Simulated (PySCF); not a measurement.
# HOI (hypoiodous acid) at 6 levels

Wanted: a comparison of 6 runs (HF/STO-3G, B3LYP/def2-TZVPP, CAM-B3LYP/def2-TZVPP, PBE/def2-TZVPP, r2SCAN/def2-TZVPP, wB97M-V/def2-TZVPP) of HOI (hypoiodous acid). The job is set up through a Python script.

The calculation is run with PySCF 2.14.0.

2 further runs of the same task are left out: 2 set aside as unsound or not needed. Runs told in other sessions of the task aren't counted.

### 1 Starting point

The species is HOI (3 atoms), meant as a singlet with charge 0. SMILES: `OI`. The coordinates come from a GFN2-xTB relaxation.

Bond lengths: O1–I2 1.964 Å, O1–H3 0.960 Å. Angles: I2–O1–H3 107.4°.

### 2 A single-point energy at HF/STO-3G (run 1)

The input, job.py:

```python
# hypoiodous acid
from pyscf import gto, scf

mol = gto.Mole()
mol.atom = '''
O     -0.698008    -0.861129    -0.469484
I      2.363216     0.235554     1.319728
H     -1.665208     0.625575    -0.850244
'''
mol.basis = 'sto-3g'
mol.max_memory = 1860
mol.verbose = 4
mol.unit = 'bohr'
mol.build()

hf = scf.RHF(mol)
hf.conv_tol = 1e-10
hf.kernel()
if not hf.converged:
    hf = hf.newton().run(hf.mo_coeff, hf.mo_occ)

e_final = hf.e_tot
print('E = %.10f Eh' % e_final)
```

The run is started by

```
OMP_NUM_THREADS=1 python job.py
```

The program printed:

```text
PySCF version 2.14.0

[INPUT] num. atoms = 3
[INPUT] num. electrons = 62
[INPUT] charge = 0
[INPUT] spin (= nelec alpha-beta = 2S) = 0
[INPUT] symmetry False subgroup None
[INPUT] Mole.unit = bohr
[INPUT] Symbol           X                Y                Z      unit          X                Y                Z       unit  Magmom
[INPUT]  1 O     -0.369369926640  -0.455689842462  -0.248440233692 AA   -0.698008000000  -0.861129000000  -0.469484000000 Bohr   0.0
[INPUT]  2 I      1.250560051682   0.124649808741   0.698369982213 AA    2.363216000000   0.235554000000   1.319728000000 Bohr   0.0
[INPUT]  3 H     -0.881190125042   0.331040033721  -0.449929748521 AA   -1.665208000000   0.625575000000  -0.850244000000 Bohr   0.0

nuclear repulsion = 130.191270939606
number of shells = 15
number of NR pGTOs = 99
number of NR cGTOs = 33
basis = sto-3g
ecp = {}

******** <class 'pyscf.scf.hf.RHF'> ********
method = RHF
initial guess = minao
damping factor = 0
level_shift factor = 0
DIIS = <class 'pyscf.scf.diis.CDIIS'>
diis_start_cycle = 1
diis_space = 8
diis_damp = 0
SCF conv_tol = 1e-10
SCF conv_tol_grad = None
SCF max_cycles = 50
direct_scf = True
direct_scf_tol = 1e-13
Set gradient conv threshold to 1e-05
Initial guess from minao.
init E= -6902.89166664982
  HOMO = -0.525082208220953  LUMO = -0.275357276820986  gap/eV = 6.79536
cycle= 1 E= -6925.03222763463  delta_E= -22.1  |g|= 0.234  |ddm|= 2.38
  HOMO = -0.256041310454634  LUMO = 0.283344484950177  gap/eV = 14.67744
cycle= 2 E= -6925.05429159175  delta_E= -0.0221  |g|= 0.0557  |ddm|= 0.359
  HOMO = -0.268988779911529  LUMO = 0.25409630275568  gap/eV = 14.23387
cycle= 3 E= -6925.05640781718  delta_E= -0.00212  |g|= 0.0181  |ddm|= 0.135
  HOMO = -0.272714397953035  LUMO = 0.257794194244138  gap/eV = 14.43587
cycle= 4 E= -6925.05657108728  delta_E= -0.000163  |g|= 0.0022  |ddm|= 0.0354
  HOMO = -0.273320865883066  LUMO = 0.256878784709295  gap/eV = 14.42747
cycle= 5 E= -6925.05657523378  delta_E= -4.15e-06  |g|= 0.000668  |ddm|= 0.0063
  HOMO = -0.273379171322831  LUMO = 0.256896494299051  gap/eV = 14.42954
cycle= 6 E= -6925.05657567382  delta_E= -4.4e-07  |g|= 0.000161  |ddm|= 0.00234
  HOMO = -0.273375164869323  LUMO = 0.256899607092734  gap/eV = 14.42951
cycle= 7 E= -6925.05657570546  delta_E= -3.16e-08  |g|= 2.08e-05  |ddm|= 0.000725
  HOMO = -0.273373628982766  LUMO = 0.256898584801452  gap/eV = 14.42944
cycle= 8 E= -6925.05657570603  delta_E= -5.66e-10  |g|= 5.06e-06  |ddm|= 9.89e-05
  HOMO = -0.273373609055083  LUMO = 0.256899152909383  gap/eV = 14.42946
cycle= 9 E= -6925.05657570605  delta_E= -1.82e-11  |g|= 5.6e-07  |ddm|= 3.27e-05
  HOMO = -0.273373609316572  LUMO = 0.256899115070914  gap/eV = 14.42946
Extra cycle  E= -6925.05657570606  delta_E= -1.18e-11  |g|= 2.42e-07  |ddm|= 1.83e-06
converged SCF energy = -6925.05657570606
E = -6925.0565757061 Eh
```

It took 0.64 s on 1 thread of Arm Neoverse V2, shared host; peak memory 0.13 GiB.

### 3 A single-point energy at B3LYP/def2-TZVPP (core potential) (run 2)

The input, calc.py:

```python
from pyscf import gto, dft

mol = gto.M(
    atom=[
    ('O', (-0.369370, -0.455690, -0.248440)),
    ('I', (1.250560, 0.124650, 0.698370)),
    ('H', (-0.881190, 0.331040, -0.449930)),
],
    ecp={'I': 'def2-svp'},
    basis='def2-tzvpp',
    spin=0,
    verbose=3,
    max_memory=1860,
)

mf = dft.RKS(mol)
mf.xc = 'b3lyp'
mf.grids.level = 5
mf.conv_tol = 1e-10
mf.kernel()
if not mf.converged:
    mf = mf.newton().run(mf.mo_coeff, mf.mo_occ)

energy = mf.e_tot
print('Final energy', energy)
```

The run is started by

```
OMP_NUM_THREADS=1 python calc.py
```

The program printed:

```text
converged SCF energy = -373.630400811309
Final energy -373.63040081130936
```

Wall time 9.9 s (1 thread of Arm Neoverse V2, shared host); peak memory 0.45 GiB.

Runs 3 to 5 aren't shown in full; the table further down has their settings and results.

### 4 The energy at wB97M-V/def2-TZVPP (core potential) (run 6)

The input, calc.py:

```python
from pyscf import gto, dft

mol = gto.M(
    atom='''
O     -0.698008    -0.861129    -0.469484
I      2.363216     0.235554     1.319728
H     -1.665208     0.625575    -0.850244
''',
    ecp={'I': 'def2-svp'},
    max_memory=1860,
    basis='def2-tzvpp',
    unit='bohr',
    verbose=3,
)

mf = dft.RKS(mol)
mf.xc = 'wb97m-v'
mf.grids.level = 5
mf.conv_tol = 1e-10
mf.nlcgrids.level = 1
mf.kernel()
if not mf.converged:
    mf = mf.newton().run(mf.mo_coeff, mf.mo_occ)

e_final = mf.e_tot
print('Final energy', e_final)
```

The run is started by

```
OMP_NUM_THREADS=1 python calc.py
```

The program printed:

```text
converged SCF energy = -373.491502539983
Final energy -373.49150253998255
```

Run time: 42 s. Hardware: 1 thread of Arm Neoverse V2, shared host; peak memory 0.49 GiB.

### 5 The series

```csv
run,level,core potential,integration grid,energy (Eh),dipole moment (D),HOMO energy (eV),LUMO energy (eV),wall time
1,HF/STO-3G,–,–,-6925.056576,1.52,-7.44,6.99,0.64 s
2,B3LYP/def2-TZVPP (core potential),def2-svp,5,-373.630401,1.45,-7.03,-2.83,9.9 s
3,CAM-B3LYP/def2-TZVPP (core potential),def2-svp,5,-373.513333,1.51,-8.60,-1.48,20 s
4,PBE/def2-TZVPP (core potential),def2-svp,5,-373.445547,1.37,-5.96,-3.53,9.3 s
5,r2SCAN/def2-TZVPP (core potential),def2-svp,5,-373.610093,1.40,-6.28,-3.39,19 s
6,wB97M-V/def2-TZVPP (core potential),def2-svp,5,-373.491503,1.48,-9.48,-0.46,42 s
```

### 6 Summary of results

| quantity | value |
| --- | --- |
| run 6: total energy | -373.49150 Eh |
| run 6: dipole moment | 1.48 D |
| run 6: HOMO energy | -9.48 eV |
| run 6: LUMO energy | -0.46 eV |
| run 6: HOMO–LUMO gap | 9.02 eV |

**Reading.** The dipole moment (its size) runs from 1.37 D (PBE/def2-TZVPP) to 1.52 D (HF/STO-3G). The two ends differ in method and basis and core potential. The HOMO–LUMO gap runs from 2.44 eV (PBE/def2-TZVPP) to 14.43 eV (HF/STO-3G). Totals of different functionals can't be ranked against each other. Some runs of one species differ in core potentials or relativity; totals across that change don't compare. In run 1 the basis is minimal, so the values are rough. In run 1 relativity is left out where basis or elements ask for it. All runs together took 1.7 min, the longest 42 s.
